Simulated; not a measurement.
**SeO2 (selenium dioxide): levels of theory compared**

Aim: a comparison of 6 runs (HF/STO-3G, UPBE0/STO-3G, r2SCAN/STO-3G, CCSD/STO-3G, UCCSD(T)/STO-3G, FCI/STO-3G) of SeO2 (selenium dioxide). 

Program for the calculation: unnamed code.

61 further runs of the same task are left out: 23 that didn't finish, 38 set aside as unsound or not needed.

### 1 The structure to begin with

SeO2 has 3 atoms, charge 0, and is taken as a singlet. As SMILES, `O=[Se]=O`. The Se2–O1 distance was set to 1.959 Å, away from the relaxed value.

Bond lengths: O1–Se2 1.959 Å, Se2–O3 1.568 Å. Angles: O1–Se2–O3 109.3°.

### 2 A single-point energy at HF/STO-3G (run 1)

File run.yaml:

```yaml
crystal:
  periodic: [false, false, false]
  atoms:
    - {symbol: O, position_ang: [0.697691, -1.519965, 0.194554]}
    - {symbol: Se, position_ang: [-0.535420, -0.070350, -0.271180]}
    - {symbol: O, position_ang: [0.084370, 1.300380, 0.169780]}
basis:
  gaussian:
    orbitals: STO-3G
hamiltonian:
  xc: hf
accuracy: high
```

On the command line:

```console
dft run run.yaml --threads 1 --pin off --max-ram 2610MiB --events-out events.jsonl --progress --plain --runs-dir runs
```

The log of the run:

```text
Warning: RAYON_NUM_THREADS=1 ignored (pool sized by the plan → 1); use --threads N
Functional definition: HF
  name "HF"
  exchange = exact_x
  correlation = 0
420 factors; integrals over basis functions are off by at most 2.9e-8 eV
mean field evaluation 1: about -68589.8753 eV, gradient 4.0e1 eV
mean field evaluation 2: about -68589.9750 eV, gradient 4.0e1 eV
mean field evaluation 4: about -68597.1078 eV, gradient 2.1e1 eV
mean field evaluation 8: about -68599.0231 eV, gradient 2.1e0 eV
mean field evaluation 16: about -68599.0345 eV, gradient 4.5e-4 eV
mean field evaluation 32: about -68599.0270 eV, gradient 6.3e-1 eV
mean field evaluation 64: about -68560.9708 eV, gradient 3.9e1 eV
mean field evaluation 96: about -68597.0700 eV, gradient 1.3e0 eV
mean field evaluation 128: about -68585.8694 eV, gradient 2.1e1 eV
mean field -68599.03445862 eV, -2520.9680182588 hartree, gradient 3.5e-8 eV, S^2 0.000000; 0 other end points of the search recorded, 0 dependent functions left out
reference -68599.03445862 eV, -2520.9680182588 hartree; 25, 25 occupied and 3, 3 virtual orbitals, 420 factors
Total energy: -68599.03445862 eV, -2520.9680182588 hartree
```

Wall time 0.34 s (1 thread of Arm Neoverse V1, shared host).

### 3 A single-point energy at UPBE0/STO-3G (run 2)

File in.yaml:

```yaml
basis:
  gaussian:
    orbitals: STO-3G
crystal:
  periodic: [false, false, false]
  atoms:
    - {symbol: O, position_ang: [0.697691, -1.519965, 0.194554]}
    - {symbol: Se, position_ang: [-0.535420, -0.070350, -0.271180]}
    - {symbol: O, position_ang: [0.084370, 1.300380, 0.169780]}
hamiltonian:
  xc: {name: PBE0}
magnetization:
  spin_polarized: true
accuracy: high
```

On the command line:

```console
dft run in.yaml --threads 1 --pin off --max-ram 2610MiB --events-out events.jsonl --progress --plain --runs-dir runs
```

The log of the run:

```text
Warning: RAYON_NUM_THREADS=1 ignored (pool sized by the plan → 1); use --threads N
Functional definition: PBE0
  name "PBE0"
  parameter a = 0.25
  parameter kappa = 0.804
  parameter beta = 0.06672455060314922
  exchange = (1 - a)*pbe_x(kappa = kappa, mu = beta*pi^2/3) + a*exact_x
  correlation = pbe_c(beta = beta)
420 factors; integrals over basis functions are off by at most 2.9e-8 eV
mean field evaluation 1: about -68637.4585 eV, gradient 3.0e1 eV
mean field evaluation 2: about -68489.1075 eV, gradient 1.1e2 eV
mean field evaluation 4: about -68630.0688 eV, gradient 5.3e1 eV
mean field evaluation 8: about -68645.6729 eV, gradient 9.2e-2 eV
mean field evaluation 16: about -68645.9427 eV, gradient 1.7e0 eV
mean field evaluation 32: about -68645.7741 eV, gradient 3.6e-1 eV
mean field evaluation 64: about -68646.8013 eV, gradient 1.3e-7 eV
mean field -68646.80134346 eV, -2522.7234188991 hartree, gradient 1.7e-8 eV, S^2 0.919105; 6 other end points of the search recorded, 0 dependent functions left out
reference -68646.80134431 eV, -2522.7234189301 hartree; 25, 25 occupied and 3, 3 virtual orbitals, 420 factors
Total energy: -68646.80134431 eV, -2522.7234189301 hartree
```

It took 7.5 s on 1 thread of Arm Neoverse V1, shared host; peak memory 0.14 GiB.

Runs 3 to 5 aren't shown in full; the table further down has their settings and results.

### 4 A single-point energy at FCI/STO-3G (run 6)

File job.yaml:

```yaml
basis:
  gaussian:
    orbitals: STO-3G
crystal:
  periodic: [false, false, false]
  atoms:
    - {symbol: O, position_ang: [0.697691, -1.519965, 0.194554]}
    - {symbol: Se, position_ang: [-0.535420, -0.070350, -0.271180]}
    - {symbol: O, position_ang: [0.084370, 1.300380, 0.169780]}
correlation:
  method: fci
  frozen_orbitals: {O: 1, Se: 9}
accuracy: high
```

On the command line:

```console
dft run job.yaml --threads 1 --pin off --max-ram 2610MiB --events-out events.jsonl --progress --plain --runs-dir runs
```

The log of the run, cut to the lines that bear on the results:

```text
Warning: RAYON_NUM_THREADS=1 ignored (pool sized by the plan → 1); use --threads N
[... 2 set-up lines as earlier in the session ...]
[...]
420 factors; integrals over basis functions are off by at most 2.9e-8 eV
[...]
mean field -68599.03445862 eV, -2520.9680182588 hartree, gradient 3.5e-8 eV, S^2 0.000000; 7 other end points of the search recorded, 0 dependent functions left out; unrestricted orbitals would lower it
determinant -68599.03445862 eV, -2520.9680182588 hartree, with singles and doubles -68605.18284686 eV, -2521.1939673590 hartree
determinant -68597.21121761 eV, -2520.9010153876 hartree, with singles and doubles -68601.23620110 eV, -2521.0489308023 hartree
unrestricted determinant -68603.37070130 eV, -2521.1273722381 hartree, S^2 1.2910
11 core orbitals not correlated: weight in the atoms' cores, before any rotation towards them, 1.000 or more for the frozen orbitals, at most 0.000 for the correlated occupied ones
reference -68599.03445862 eV, -2520.9680182588 hartree; 14, 14 occupied and 3, 3 virtual orbitals, 420 factors
state -68606.38603817 eV, -2521.2381838240 hartree
Total energy: -68606.38603817 eV, -2521.2381838240 hartree
```

Run time: 2.1 s. Hardware: 1 thread of Arm Neoverse V1, shared host; peak memory 0.091 GiB.

### 5 Overview of the runs

| run | level | frozen core orbitals | energy (Eh) | wall time |
| --- | --- | --- | --- | --- |
| 1 | HF/STO-3G | – | -2520.968018 | 0.34 s |
| 2 | UPBE0/STO-3G | – | -2522.723419 | 7.5 s |
| 3 | r2SCAN/STO-3G | – | -2523.102265 | 3.6 s |
| 4 | CCSD/STO-3G | 11 | -2521.195298 | 0.95 s |
| 5 | UCCSD(T)/STO-3G | 11 | -2521.228369 | 2.6 s |
| 6 | FCI/STO-3G | 11 | -2521.238184 | 2.1 s |

### 6 Summary of results

| quantity | value |
| --- | --- |
| run 6: total energy | -2521.23818 Eh |
| run 6: correlation energy (11 core orbitals frozen) | -270.2 mEh |

**Reading.** Against full CI in this basis: HF +270.2 mEh; CCSD +42.9 mEh; UCCSD(T) +9.8 mEh. Totals of different functionals can't be ranked against each other. In run 4 the T1 diagnostic is large, so a single reference may not serve. In run 4 the log says that unrestricted orbitals would lower the reference, so the values rest on an unstable closed-shell determinant (other closed-shell runs at this shape may share the fault). In runs 1, 2, 3, 4, 5, 6 the basis is minimal, so the values are rough. Spin contamination of the reference: run 5 ⟨S²⟩ = 1.29, run 2 ⟨S²⟩ = 0.92. Where it is this large, the reference is a mixture of spin states, and values that rest on it are in doubt. All runs together took 17 s, the longest 7.5 s.
